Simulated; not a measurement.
# YSF: a trial structure relaxed, part 3 of 3

Aim: relax YSF from this start, RbAuS type (Cmcm, No. 63), and see where it ends.

DFT PBE, scalar-relativistic, plane waves, PAW. The steps go on from the part before.

## (4) Rough relaxation on the coarse mesh

Contents of input.yaml:

```yaml
crystal:
  lattice:
    - [3.9408962793, 0.0, 0.0]
    - [-1.9704481396, 3.4129162915, 0.0]
    - [0.0, 0.0, 7.602806111]
  atoms:
    - { symbol: "Y", position: [0.3333333333, 0.6666666667, 0.75] }
    - { symbol: "Y", position: [0.6666666667, 0.3333333333, 0.25] }
    - { symbol: S, position: [0.0, 0.0, 0.5] }
    - { symbol: S, position: [0.0, 0.0, 0.0] }
    - { symbol: F, position: [0.6666666667, 0.3333333333, 0.75] }
    - { symbol: F, position: [0.3333333333, 0.6666666667, 0.25] }
basis:
  ecutwfc: 420
kpoints:
  mp_grid: { grid: [6, 6, 2] }
hamiltonian:
  xc: pbe
scf:
  occupations: { method: gaussian, width: 0.1 }
  lower_state_search: "off"
output:
  forces: true
  stress: true
  eigenvalues: true
relax:
  adjacent_minimum: "off"
  f_tol: 0.04
  max_steps: 70
  cell: { stress_tol: 0.4 }
```

Run with:

```sh
$ dft run input.yaml --threads 1 --pin off --max-ram 2560MiB --backend cpu --events-out ev --progress --plain --runs-dir out
```

Standard output, shortened:

```text
Warning: RAYON_NUM_THREADS=1 ignored (pool sized by the plan → 1); use --threads N
[...]
Pseudopotentials: kind: paw
Pseudopotential: Y, paw, valence charge 11, recommended cutoff 420 eV (normal), Y.paw
Pseudopotential: S, paw, valence charge 6, recommended cutoff 420 eV (normal), S.paw
Pseudopotential: F, paw, valence charge 7, recommended cutoff 420 eV (normal), F.paw
Functional definition: PBE
[...]
Crystal: 6 atoms, lattice volume = 102.257 Å³
[...]
    - [3.940896279269184, -2.8867547591688466e-11, 0.0]
    - [-1.970448139609592, 3.412916291541121, 0.0]
    - [0.0, 0.0, 7.602806111]
  atoms:
    - { symbol: Y, position: [0.3333333333333333, 0.6666666666666667, 0.7500000000000001] }
    - { symbol: Y, position: [0.6666666666666666, 0.33333333333333337, 0.25] }
    - { symbol: S, position: [0.0, 0.0, 0.5] }
    - { symbol: S, position: [0.0, 0.0, 0.0] }
    - { symbol: F, position: [0.6666666666666666, 0.33333333333333337, 0.7500000000000001] }
    - { symbol: F, position: [0.3333333333333333, 0.6666666666666667, 0.25] }
```

It took 5.5 s on 1 thread of Arm Neoverse V1, shared host; peak memory 0.36 GiB.

Relaxation path:

| step | E - E(step 1) (eV/cell) | largest force component (eV/Å) | pressure (GPa) | volume (Å³) |
| --- | --- | --- | --- | --- |
| 1 | 0.0000 | 0.0000 | 0.01 | 102.26 |
| 2 | 0.0000 | 0.0000 | 0.01 | 102.26 |

Step 1 is the start. Step 2 repeats the geometry before it on a plane-wave basis chosen anew for that cell, so its energy need not be comparable with the rows above.

|  | before | after | change |
| --- | --- | --- | --- |
| a (Å) | 3.941 | 3.941 | 0.0 % |
| b (Å) | 3.941 | 3.941 | 0.0 % |
| c (Å) | 7.603 | 7.603 | 0.0 % |
| volume (Å³/atom) | 17.04 | 17.04 | 0.0 % |
| shortest distance (Å) | 2.275 | 2.275 | 0.0 % |
| space group (0.01 Å) | P6_3/mmc | P6_3/mmc | same |

Forces and stress were held to the start's 24 operations: a distortion of lower symmetry was not tested.

## (5) Full relaxation

input.yaml, as its differences from that of step 4:

```diff
@@ -15,3 +15,3 @@
 kpoints:
-  mp_grid: { grid: [6, 6, 2] }
+  mp_grid: { grid: [12, 12, 4] }
 hamiltonian:
@@ -19,4 +19,3 @@
 scf:
-  occupations: { method: gaussian, width: 0.1 }
-  lower_state_search: "off"
+  occupations: { method: gaussian, width: 0.02 }
 output:
@@ -27,4 +26,4 @@
   adjacent_minimum: "off"
-  f_tol: 0.04
-  max_steps: 70
-  cell: { stress_tol: 0.4 }
+  f_tol: 0.01
+  max_steps: 80
+  cell: { stress_tol: 0.05 }
```

Run with:

```sh
$ dft run input.yaml --threads 1 --pin off --max-ram 2560MiB --backend cpu --events-out ev --progress --plain --runs-dir out
```

Standard output:

```text
Warning: RAYON_NUM_THREADS=1 ignored (pool sized by the plan → 1); use --threads N
[... 10 set-up lines as earlier in the session ...]
Crystal: 6 atoms, lattice volume = 102.257 Å³
Basis set: ecut = 420 eV, 2029 PW (Γ), exchange–correlation on 54×54×108 points (8 copies of the dense FFT grid, shifted against one another)
Bands: 30, of which v1, the nominal top of the filled ones, is band 24 counted from 1 (23 counted from 0)
Symmetry: 24 space group operations
Space group: P63/mmc (ITA 194), of the structure as read, at distance tolerance 4.7e-5 Å
k-points: 57 of 576
[... 10 set-up lines as earlier in the session ...]
SCF iter   1: F=—  HF=-11130.268255 eV  |F-HF|=—  |Δ(HF+E_count)|=         —  Δρ=1.94e-3  dr2=1.47e-3  ethr=1.77e-3  ⟨swp⟩=6.0  Hψ=7517  notcnv=0
preconditioner: auto → Resta (q_TF=auto, 2.405 Å⁻¹)  ε∞=3.7  [insulator: Δε(μ)=2.129 eV  Ē_g=14.055 eV  σ=0.020 eV  W_gap=1.00  n_scr=22 (ndim 8)  ℏωp=23.2 eV  f_vac=0.000  D(μ)=0.00/eV (n_scr^D=0)  ε∞_Penn≈3.7]
SCF iter   2: F=—  HF=-11130.269039 eV  |F-HF|=—  |Δ(HF+E_count)|=   7.84e-4  Δρ=1.08e-3  dr2=5.02e-4  ethr=3.06e-6  ⟨swp⟩=2.0  Hψ=3373  notcnv=0  defer=19
SCF iter   3: F=—  HF=-11130.269836 eV  |F-HF|=—  |Δ(HF+E_count)|=   7.97e-4  Δρ=3.21e-4  dr2=6.00e-5  ethr=1.05e-6  ⟨swp⟩=2.0  Hψ=2952  notcnv=0  defer=21
SCF iter   4: F=—  HF=-11130.270240 eV  |F-HF|=—  |Δ(HF+E_count)|=   4.04e-4  Δρ=6.88e-5  dr2=2.69e-6  ethr=1.25e-7  ⟨swp⟩=2.0  Hψ=2786  notcnv=0  defer=21
SCF iter   5: F=—  HF=-11130.270243 eV  |F-HF|=—  |Δ(HF+E_count)|=   2.18e-6  Δρ=2.83e-5  dr2=3.71e-7  ethr=5.61e-9  ⟨swp⟩=2.0  Hψ=2970  notcnv=0  defer=21
SCF iter   6: F=-11130.270242 eV  HF=-11130.270242 eV  |F-HF|=1.67e-9  |Δ(HF+E_count)|=   7.92e-8  Δρ=7.38e-6  dr2=2.70e-8  ethr=2.08e-10  ⟨swp⟩=7.2  Hψ=6632  notcnv=0
SCF 1 converged in 6 iterations: F = -11130.270242 eV  dr2 = 2.70e-8
relax step   1: F+E_penalty+E_count = -11130.27024249 eV  Δ(F+E_penalty+E_count) = +0.000e0 eV  max|allowed force component| = 3.893e-17 eV/Å  Δτ_max = 0.0000 Å  P = -0.016 GPa  Ω = 102.257 Å³  (6 SCF iters, dr2 threshold 1.00e-7 eV, accepted)
Crystal: 6 atoms, lattice volume = 102.335 Å³
[... 2 set-up lines as earlier in the session ...]
iter 1 solved again at ethr=5.74e-8 eV; its pass at ethr=3.10e-3 eV (dr2=2.75e-5 eV) is discarded
SCF iter   1: F=—  HF=-11130.269702 eV  |F-HF|=—  |Δ(HF+E_count)|=         —  Δρ=1.31e-4  dr2=1.72e-5  ethr=5.74e-8  ⟨swp⟩=3.0  Hψ=9551  notcnv=0
preconditioner: auto → Resta (q_TF=auto, 2.405 Å⁻¹)  ε∞=3.7  [insulator: Δε(μ)=2.148 eV  Ē_g=14.057 eV  σ=0.020 eV  W_gap=1.00  n_scr=22 (ndim 8)  ℏωp=23.2 eV  f_vac=0.000  D(μ)=0.00/eV (n_scr^D=0)  ε∞_Penn≈3.7]
SCF iter   2: F=—  HF=-11130.270115 eV  |F-HF|=—  |Δ(HF+E_count)|=   4.13e-4  Δρ=6.22e-5  dr2=5.00e-6  ethr=3.59e-8  ⟨swp⟩=2.3  Hψ=2920  notcnv=0
SCF iter   3: F=—  HF=-11130.270115 eV  |F-HF|=—  |Δ(HF+E_count)|=   3.50e-8  Δρ=3.24e-5  dr2=1.37e-6  ethr=1.04e-8  ⟨swp⟩=2.8  Hψ=2925  notcnv=0
SCF iter   4: F=—  HF=-11130.270115 eV  |F-HF|=—  |Δ(HF+E_count)|=   8.44e-9  Δρ=7.50e-6  dr2=4.67e-8  ethr=2.85e-9  ⟨swp⟩=2.0  Hψ=2508  notcnv=0
SCF iter   5: F=-11130.270115 eV  HF=-11130.270115 eV  |F-HF|=1.35e-9  |Δ(HF+E_count)|=   1.16e-8  Δρ=2.29e-6  dr2=2.87e-9  ethr=3.77e-11  ⟨swp⟩=4.0  Hψ=5930  notcnv=0
SCF 2 converged in 5 iterations: F = -11130.270115 eV  dr2 = 2.87e-9
relax step   2: F+E_penalty+E_count = -11130.27011534 eV  Δ(F+E_penalty+E_count) = +1.271e-4 eV  max|allowed force component| = 1.099e-17 eV/Å  Δτ_max = 0.0000 Å  P = -0.051 GPa  Ω = 102.335 Å³  energy of the carried Pulay correction = -1.348e-4 eV  (5 SCF iters, dr2 threshold 1.81e-8 eV, accepted)
Crystal: 6 atoms, lattice volume = 102.275 Å³
iter 1 solved again at ethr=1.75e-8 eV; its pass at ethr=3.10e-3 eV (dr2=8.39e-6 eV) is discarded
SCF iter   1: F=—  HF=-11130.269826 eV  |F-HF|=—  |Δ(HF+E_count)|=         —  Δρ=7.58e-5  dr2=6.64e-6  ethr=1.75e-8  ⟨swp⟩=2.9  Hψ=8901  notcnv=0
preconditioner: auto → Resta (q_TF=auto, 2.405 Å⁻¹)  ε∞=3.7  [insulator: Δε(μ)=2.142 eV  Ē_g=14.056 eV  σ=0.020 eV  W_gap=1.00  n_scr=22 (ndim 8)  ℏωp=23.2 eV  f_vac=0.000  D(μ)=0.00/eV (n_scr^D=0)  ε∞_Penn≈3.7]
SCF iter   2: F=—  HF=-11130.270240 eV  |F-HF|=—  |Δ(HF+E_count)|=   4.13e-4  Δρ=4.22e-5  dr2=1.47e-6  ethr=1.38e-8  ⟨swp⟩=2.0  Hψ=2942  notcnv=0
SCF iter   3: F=—  HF=-11130.270240 eV  |F-HF|=—  |Δ(HF+E_count)|=   1.53e-7  Δρ=1.80e-5  dr2=5.22e-7  ethr=3.06e-9  ⟨swp⟩=2.0  Hψ=2052  notcnv=0
SCF iter   4: F=-11130.270240 eV  HF=-11130.270240 eV  |F-HF|=3.12e-9  |Δ(HF+E_count)|=   1.79e-8  Δρ=4.02e-6  dr2=1.34e-8  ethr=6.92e-11  ⟨swp⟩=3.0  Hψ=7115  notcnv=0
SCF 3 converged in 4 iterations: F = -11130.270240 eV  dr2 = 1.34e-8
relax step   3: F+E_penalty+E_count = -11130.27023968 eV  Δ(F+E_penalty+E_count) = -1.243e-4 eV  max|allowed force component| = 8.558e-17 eV/Å  Δτ_max = 0.0000 Å  P = -0.009 GPa  Ω = 102.275 Å³  energy of the carried Pulay correction = -3.893e-5 eV  (4 SCF iters, dr2 threshold 3.32e-8 eV, accepted)
Initial wavefunctions: pseudopotential atomic-orbital guess (no wavefunctions were taken with the density)
iter 1 solved again at ethr=7.26e-9 eV; its pass at ethr=3.10e-3 eV (dr2=3.49e-6 eV) is discarded
SCF iter   1: F=—  HF=-11130.269849 eV  |F-HF|=—  |Δ(HF+E_count)|=         —  Δρ=1.33e-5  dr2=9.16e-8  ethr=7.26e-9  ⟨swp⟩=3.4  Hψ=12706  notcnv=0
preconditioner: auto → Resta (q_TF=auto, 2.405 Å⁻¹)  ε∞=3.7  [insulator: Δε(μ)=2.142 eV  Ē_g=14.057 eV  σ=0.020 eV  W_gap=1.00  n_scr=22 (ndim 8)  ℏωp=23.2 eV  f_vac=0.000  D(μ)=0.00/eV (n_scr^D=0)  ε∞_Penn≈3.7]
SCF iter   2: F=—  HF=-11130.270263 eV  |F-HF|=—  |Δ(HF+E_count)|=   4.14e-4  Δρ=1.06e-5  dr2=7.11e-8  ethr=1.91e-10  ⟨swp⟩=3.1  Hψ=3547  notcnv=0
SCF iter   3: F=—  HF=-11130.270263 eV  |F-HF|=—  |Δ(HF+E_count)|=   1.19e-8  Δρ=4.77e-6  dr2=1.52e-8  ethr=1.48e-10  ⟨swp⟩=2.0  Hψ=2052  notcnv=0
SCF iter   4: F=—  HF=-11130.270263 eV  |F-HF|=—  |Δ(HF+E_count)|=   2.08e-9  Δρ=1.74e-6  dr2=2.18e-9  ethr=3.17e-11  ⟨swp⟩=2.0  Hψ=2933  notcnv=0
SCF iter   5: F=—  HF=-11130.270263 eV  |F-HF|=—  |Δ(HF+E_count)|=  1.56e-10  Δρ=1.61e-6  dr2=1.41e-9  ethr=4.53e-12  ⟨swp⟩=1.2  Hψ=1720  notcnv=0
SCF iter   6: F=—  HF=-11130.270263 eV  |F-HF|=—  |Δ(HF+E_count)|=  1.93e-10  Δρ=9.95e-7  dr2=5.10e-10  ethr=2.94e-12  ⟨swp⟩=1.2  Hψ=1752  notcnv=0
SCF iter   7: F=—  HF=-11130.270263 eV  |F-HF|=—  |Δ(HF+E_count)|=  1.16e-10  Δρ=5.97e-7  dr2=1.82e-10  ethr=1.06e-12  ⟨swp⟩=1.4  Hψ=1769  notcnv=0
SCF iter   8: F=-11130.270263 eV  HF=-11130.270263 eV  |F-HF|=0.00e0  |Δ(HF+E_count)|=  6.55e-11  Δρ=2.21e-7  dr2=2.48e-11  ethr=1.00e-12  ⟨swp⟩=3.0  Hψ=5726  notcnv=0
SCF 4 converged in 8 iterations: F = -11130.270263 eV  dr2 = 2.48e-11
relax step   4: F+E_penalty+E_count = -11130.27026343 eV  Δ(F+E_penalty+E_count) = -2.375e-5 eV  max|allowed force component| = 9.425e-17 eV/Å  Δτ_max = 0.0000 Å  P = -0.009 GPa  Ω = 102.275 Å³  stress off target by 1.18e-2 GPa  SCF on the basis re-selected at this cell (its energy is not comparable with the rows above)  (8 SCF iters)
basis re-selected at this cell: Δ(F+E_penalty+E_count) = -2.375e-5 eV, ΔP = +0.001 GPa vs the last step (what re-selecting the basis moved, of the pressure what is left beyond the Pulay correction that the steps carried, after the strain that the cell walked since its last selection, with what the two solves' SCF thresholds leave and, on support functions, any second-order correction that the steps lacked; it is no measure of the basis error at this ecutwfc). This SCF's stress stands 1.18e-2 GPa from its target on what of the cell is left free (relax.cell.stress_tol is 5.00e-2 GPa) and its largest allowed force component is 9.43e-17 eV/Å (relax.f_tol is 1.00e-2 eV/Å): within both
SCF converged after 8 iterations
Free energy (F): -11130.270263 eV
Harris-Foulkes:  -11130.270263 eV  (|F-HF|=0.00e0)
Internal energy: -11130.270263 eV  (E = F + TS)
E sigma→0 (E₀):  -11130.270263 eV
Fermi energy:    9.758247 eV
--- Per-component energies (eV) ---
  E_band       = -231.306372
  E_kinetic    = 1238.080385
  E_local      = -2500.581197  (includes V_loc(G=0)·N_el)
  E_nonlocal   = 301.811630
  E_hartree    = 880.008315
  E_xc         = -704.180957
  E_vxc        = -782.512825  (∫ρ·V_xc dr)
  E_paw        = -7252.198876  (= ΣΔE_a)
  E_vpaw       = -248.125290  (= ΣTr[D̂ρ^β])
  E_aug_tail   = 0.004152  (compensation charges beyond the density's cutoff)
  E_ewald      = -3093.213715
  E_smearing   = -0.000000  (= −TS)
  E_closure    = -0.000000  (closes the sum)
  Σ components = -11130.270263   (vs F -11130.270263, Δ=0.00e0)
--- Forces (eV/Å), atoms counted from 1 ---
  atom   1  Y      0.00000000     0.00000000     0.00000000
  atom   2  Y     -0.00000000    -0.00000000    -0.00000000
  atom   3  S     -0.00000000    -0.00000000     0.00000000
  atom   4  S      0.00000000    -0.00000000     0.00000000
  atom   5  F     -0.00000000    -0.00000000    -0.00000000
  atom   6  F      0.00000000     0.00000000     0.00000000
  max |Σ_I F_I| component: 3.12e-17 eV/Å
--- Stress (GPa, compression-positive) ---
       -0.011782       0.000000       0.000000
       -0.000000      -0.011782       0.000000
        0.000000       0.000000      -0.001966
  P = ⅓ Tr σ = -0.0085 GPa (-0.085 kbar)
--- Band table (eV; the first three rows and the last of 57) ---
  k-point 0: bands = ["-33.2717", "-33.2677", "-14.8565", "-14.8455", "-13.2993", "-13.1918", "-13.1691", "-13.1691", "-13.1638", "-13.1638", "-2.6070", "-2.2030", "2.7911", "2.7911", "2.8899", "2.8899", "3.9028", "4.3866", "5.7905", "8.1350", "8.1350", "8.5536", "8.5536", "8.6872", "10.8293", "11.9586", "11.9586", "13.2868", "14.1553", "14.1763"]
  k-point 1: bands = ["-33.2712", "-33.2683", "-14.8551", "-14.8474", "-13.2833", "-13.2073", "-13.1683", "-13.1683", "-13.1646", "-13.1646", "-2.5517", "-2.2664", "2.8047", "2.8047", "2.8745", "2.8745", "3.9385", "4.2482", "6.1894", "8.1293", "8.1932", "8.1932", "8.4879", "8.4879", "11.1700", "12.1869", "12.1869", "12.7951", "13.6400", "13.6400"]
  k-point 2: bands = ["-33.2697", "-33.2697", "-14.8515", "-14.8515", "-13.2451", "-13.2451", "-13.1664", "-13.1664", "-13.1664", "-13.1664", "-2.4130", "-2.4130", "2.8384", "2.8384", "2.8384", "2.8384", "4.0535", "4.0535", "7.0946", "7.0946", "8.3369", "8.3369", "8.3369", "8.3369", "11.9160", "11.9160", "12.8101", "12.8101", "12.8101", "12.8101"]
  k-point 56: bands = ["-33.2435", "-33.2435", "-15.7137", "-15.7137", "-13.3507", "-13.3507", "-13.1917", "-13.1917", "-12.1663", "-12.1663", "-2.0529", "-2.0529", "2.8336", "2.8336", "3.4694", "3.4694", "3.6838", "3.6838", "6.8597", "6.8597", "7.1526", "7.1526", "7.1906", "7.1906", "13.0810", "13.0810", "13.2294", "13.2294", "14.0718", "14.0718"]
--- Relaxed structure (3 steps of the walk, 3 accepted, 1 SCFs on fresh bases) ---
  F+E_penalty+E_count = -11130.27026343 eV   max|allowed force component| = 9.425e-17 eV/Å   (the final SCF, on the basis selected at the relaxed cell)
  cell:  # Å, volume = 102.2753 Å³
    - [3.9396478237321255, -2.88584025670541e-11, -3.5913711624414987e-20]
    - [-1.9698239118410708, 3.4118350973305285, 1.7956855811980086e-20]
    - [-6.928499682753118e-20, 9.393716951287554e-34, 7.608959023242742]
  atoms:
    - { symbol: Y, position: [0.33333333333333326, 0.6666666666666665, 0.7500000000000002] }
    - { symbol: Y, position: [0.6666666666666666, 0.3333333333333333, 0.25000000000000006] }
    - { symbol: S, position: [2.256949153578792e-35, 3.8012295027058954e-35, 0.5000000000000001] }
    - { symbol: S, position: [3.030263099958343e-35, 3.5661019046086235e-35, 9.055679078826712e-72] }
    - { symbol: F, position: [0.6666666666666666, 0.3333333333333333, 0.7500000000000002] }
    - { symbol: F, position: [0.33333333333333326, 0.6666666666666665, 0.25000000000000006] }
```

Wall time 38 s (1 thread of Arm Neoverse V1, shared host); peak memory 0.44 GiB.

Step by step:

```csv
step,energy from step 1 (eV/cell),largest force component (eV/Å),pressure (GPa),volume (Å³)
1,0.0000,0.0000,-0.02,102.26
2,0.0001,0.0000,-0.05,102.33
3,0.0000,0.0000,-0.01,102.28
4,0.0000,0.0000,-0.01,102.28
```

Step 1 is the start. Step 4 repeats the geometry before it on a plane-wave basis chosen anew for that cell, so its energy need not be comparable with the rows above.

|  | before | after | change |
| --- | --- | --- | --- |
| a (Å) | 3.941 | 3.940 | 0.0 % |
| b (Å) | 3.941 | 3.940 | 0.0 % |
| c (Å) | 7.603 | 7.609 | +0.1 % |
| volume (Å³/atom) | 17.04 | 17.05 | 0.0 % |
| shortest distance (Å) | 2.275 | 2.275 | 0.0 % |
| space group (0.01 Å) | P6_3/mmc | P6_3/mmc | same |

The run keeps the 24 symmetry operations of the start, so it could not have lowered the symmetry.

## (6) Results

What follows sums up all 3 parts. Changes of volume or cell count from the first structure of part 1.

Formation energies count from the elements, computed with the same settings in runs not shown here.

| quantity | value |
| --- | --- |
| cell | a = 3.940 Å, b = 3.940 Å, c = 7.609 Å, α = 90.00°, β = 90.00°, γ = 120.00° |
| space group | P6_3/mmc (No. 194) |
| volume | 17.05 Å³/atom |
| gap on the mesh | 2.14 eV |
| formation energy from the elements | -2.938 eV/atom |

**Reading.** The structure ended in another space group than at the start: Cmcm to P6_3/mmc. With -2.94 eV/atom it lies under the elements, which doesn't yet make it stable against other compounds of them.

The gaps are Kohn-Sham values of a semilocal functional, not quasiparticle or optical gaps. Such gaps usually fall short of the measured ones.
